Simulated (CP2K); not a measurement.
# C2H2OSe (SMILES OC#C[SeH]): GFN2-xTB

What is the energy change on altering one bond length of C2H2OSe at GFN2-xTB? 

The calculation is run with CP2K 2026.2.

### 1 The structure to begin with

The species is C2H2OSe (6 atoms), meant as a singlet with charge 0. SMILES: `OC#C[SeH]`. The shape comes from GFN2-xTB, which is rough for such elements, and wasn't checked as a minimum.

Bond lengths: O1–C2 1.299 Å, C2–C3 1.209 Å, C3–Se4 1.823 Å, O1–H5 0.967 Å, Se4–H6 1.456 Å. Angles: O1–C2–C3 170.7°, C2–C3–Se4 162.3°, C2–O1–H5 111.9°, C3–Se4–H6 94.4°.

### 2 Energy and gradient at GFN2-xTB

molecule.inp reads:

```
&GLOBAL
    PROJECT_NAME molecule
    RUN_TYPE ENERGY_FORCE
    PRINT_LEVEL MEDIUM
&END

&FORCE_EVAL
    METHOD Quickstep
    &DFT
        CHARGE 0
        MULTIPLICITY 1
        &QS
            METHOD XTB
            EPS_DEFAULT 1.0E-10
            &XTB
                GFN_TYPE TBLITE
                &TBLITE
                    METHOD GFN2
                &END
                CHECK_ATOMIC_CHARGES F
            &END
        &END
        # cluster boundary conditions
        &POISSON
            PERIODIC NONE
            POISSON_SOLVER ANALYTIC
        &END
        # self-consistent field
        &SCF
            SCF_GUESS ATOMIC
            EPS_SCF 1.0E-07
            MAX_SCF 150
            ADDED_MOS 2
            &DIAGONALIZATION
                ALGORITHM STANDARD
            &END
            &MIXING
                METHOD DIRECT_P_MIXING
                ALPHA 0.4
            &END
        &END
        # extra output
        &PRINT
            &MOMENTS
                PERIODIC F
                REFERENCE COM
                MAX_MOMENT 1
            &END
            &MO ON
                ENERGIES T
                OCCUPATION_NUMBERS T
                NDIGITS 6
                &EACH
                    QS_SCF 0
                &END
                ADD_LAST NUMERIC
            &END
            &HIRSHFELD OFF
            &END
        &END
    &END
    &SUBSYS
        # vacuum box
        &CELL
            ABC [angstrom] 13.1 9.9 9.1
            PERIODIC NONE
        &END
        &COORD
            O      1.903800    -0.777570     0.261640
            C      0.684300    -0.415660     0.000430
            C     -0.454260    -0.013530    -0.058890
            Se    -2.170950     0.266140    -0.606140
            H      2.549740    -0.171680    -0.125400
            H     -2.512620     1.112310     0.528360
        &END
        &TOPOLOGY
            &CENTER_COORDINATES
            &END
        &END
    &END
    &PRINT
        &FORCES ON
        &END
    &END
&END
```

Command:

```console
$ OMP_NUM_THREADS=1 cp2k.psmp molecule.inp > molecule.out
```

The program printed:

```text
CP2K| version string:                                       CP2K version 2026.2
[...]
 GLOBAL| Method name                                                        CP2K
[...]
 GLOBAL| Run type                                                   ENERGY_FORCE
[...]
                             - Atoms:                                          6
[...]
                             - Spherical basis functions:                     23
[...]
 Number of electrons:                                                         22
[...]
  *** SCF run converged in    15 steps ***
[...]
  Fermi energy:                                                -0.26300012629563
[...]
 TB_DIPOLE| Moment [Debye]          1.56825994       1.23107374       0.28539865
 TB_DIPOLE| Derivative [a.u.]       0.00000000       0.00000000       0.00000000
[...]
 ENERGY| Total FORCE_EVAL ( QS ) energy [hartree]            -12.452032217672615
 FORCES| Atomic forces [hartree/bohr]
 FORCES|   Atom     x               y               z               |f|
 FORCES|      1  1.57804798E-04  4.34838936E-05 -2.45545551E-05   1.65517762E-04
 FORCES|      2  2.48343776E-04 -6.47016807E-05  1.44556215E-05   2.57040665E-04
 FORCES|      3 -3.17949632E-04  1.01604238E-04 -1.02729455E-04   3.49240219E-04
 FORCES|      4  1.01171502E-04 -1.28784946E-05  5.51191524E-05   1.15929502E-04
 FORCES|      5 -1.90146245E-04 -6.93610885E-05  5.48954473E-05   2.09714247E-04
 FORCES|      6  7.75800408E-07  1.85313213E-06  2.81378934E-06   3.45736539E-06
 FORCES| Sum    -1.80248611E-18  8.67446441E-17 -6.96176379E-17
 FORCES| Total atomic force                                       1.11240720E-16
[...]
```

Wall time 0.48 s (1 thread of Arm Neoverse N1, shared host); peak memory 0.14 GiB.

### 3 The distorted shape, same level

calc.inp reads:

```
&GLOBAL
  PROJECT_NAME calc
  RUN_TYPE ENERGY_FORCE
  PRINT_LEVEL MEDIUM
&END GLOBAL

&FORCE_EVAL
  METHOD QS
  &DFT
    CHARGE 0
    MULTIPLICITY 1
    &QS
      METHOD XTB
      EPS_DEFAULT 1.0E-10
      &XTB
        GFN_TYPE TBLITE
        &TBLITE
          METHOD GFN2
        &END TBLITE
        CHECK_ATOMIC_CHARGES F
      &END XTB
    &END QS
    # cluster boundary conditions
    &POISSON
      PERIODIC NONE
      POISSON_SOLVER ANALYTIC
    &END POISSON
    &SCF
      SCF_GUESS ATOMIC
      EPS_SCF 1.0E-07
      MAX_SCF 150
      ADDED_MOS 2
      &DIAGONALIZATION
        ALGORITHM STANDARD
      &END DIAGONALIZATION
      &MIXING
        METHOD DIRECT_P_MIXING
        ALPHA 0.4
      &END MIXING
    &END SCF
    # extra output
    &PRINT
      &MOMENTS
        PERIODIC F
        REFERENCE COM
        MAX_MOMENT 1
      &END MOMENTS
      &MO ON
        ENERGIES T
        OCCUPATION_NUMBERS T
        NDIGITS 6
        &EACH
          QS_SCF 0
        &END EACH
        ADD_LAST NUMERIC
      &END MO
      &HIRSHFELD OFF
      &END HIRSHFELD
    &END PRINT
  &END DFT
  # atoms, cell and kinds
  &SUBSYS
    # vacuum box
    &CELL
      ABC [angstrom] 13 9.9 9.1
      PERIODIC NONE
    &END CELL
    &COORD
      O      1.968366    -0.717007     0.222953
      C      0.748866    -0.355097    -0.038257
      C     -0.389694     0.047033    -0.097577
      Se    -2.106384     0.326703    -0.644827
      H      2.549740    -0.171680    -0.125400
      H     -2.448054     1.172873     0.489673
    &END COORD
    &TOPOLOGY
      &CENTER_COORDINATES
      &END CENTER_COORDINATES
    &END TOPOLOGY
  &END SUBSYS
  # extra output
  &PRINT
    &FORCES ON
    &END FORCES
  &END PRINT
&END FORCE_EVAL
```

Command:

```console
$ OMP_NUM_THREADS=1 cp2k.psmp calc.inp > calc.out
```

The program printed:

```text
CP2K| version string:                                       CP2K version 2026.2
[...]
 GLOBAL| Method name                                                        CP2K
[...]
 GLOBAL| Run type                                                   ENERGY_FORCE
[...]
                             - Atoms:                                          6
[...]
                             - Spherical basis functions:                     23
[...]
 Number of electrons:                                                         22
[...]
  *** SCF run converged in    15 steps ***
[...]
  Fermi energy:                                                -0.26348220451150
[...]
 TB_DIPOLE| Moment [Debye]          1.47230845       1.16342027       0.32996661
 TB_DIPOLE| Derivative [a.u.]       0.00000000       0.00000000       0.00000000
[...]
 ENERGY| Total FORCE_EVAL ( QS ) energy [hartree]            -12.442634205024818
 FORCES| Atomic forces [hartree/bohr]
 FORCES|   Atom     x               y               z               |f|
 FORCES|      1 -7.56574867E-02 -7.37684661E-02  4.71471860E-02   1.15709546E-01
 FORCES|      2 -5.10455545E-03  4.87806225E-04 -1.39867490E-04   5.12971774E-03
 FORCES|      3  7.33814090E-04 -3.49582394E-04 -4.36549361E-05   8.14000443E-04
 FORCES|      4 -2.26409056E-04  1.85336793E-04 -3.18359583E-05   2.94320091E-04
 FORCES|      5  8.02080472E-02  7.34712005E-02 -4.68821959E-02   1.18445297E-01
 FORCES|      6  4.65898849E-05 -2.62950043E-05 -4.96316756E-05   7.29749810E-05
 FORCES| Sum    -1.23409312E-16 -5.82623142E-17 -5.22449922E-18
 FORCES| Total atomic force                                       1.36571047E-16
[...]
```

It took 0.47 s on 1 thread of Arm Neoverse N1, shared host; peak memory 0.14 GiB.

### 4 Summary of results

At GFN2-xTB:

```
                                                         quantity         value
                                        first shape: total energy  -12.45203 Eh
           first shape: dipole moment (from atomic charges alone)        2.01 D
                                         first shape: HOMO energy     -10.01 eV
                                         first shape: LUMO energy      -6.26 eV
                                       first shape: HOMO–LUMO gap       3.75 eV
                            first shape: largest force on an atom    0.018 eV/Å
                                    distorted shape: total energy  -12.44263 Eh
       distorted shape: dipole moment (from atomic charges alone)        1.91 D
                                     distorted shape: HOMO energy     -10.00 eV
                                     distorted shape: LUMO energy      -6.27 eV
                                   distorted shape: HOMO–LUMO gap       3.73 eV
                        distorted shape: largest force on an atom    6.091 eV/Å
energy change with the O1–H5 bond shortened from 0.967 to 0.870 Å      0.256 eV
```

With the O1–H5 bond shortened from 0.967 to 0.870 Å the energy rises by 0.26 eV (5.9 kcal/mol). The dipole (first shape) comes from point charges on the atoms alone, without atomic dipoles, so it is partial. The dipole (distorted shape) comes from point charges on the atoms alone, without atomic dipoles, so it is partial.
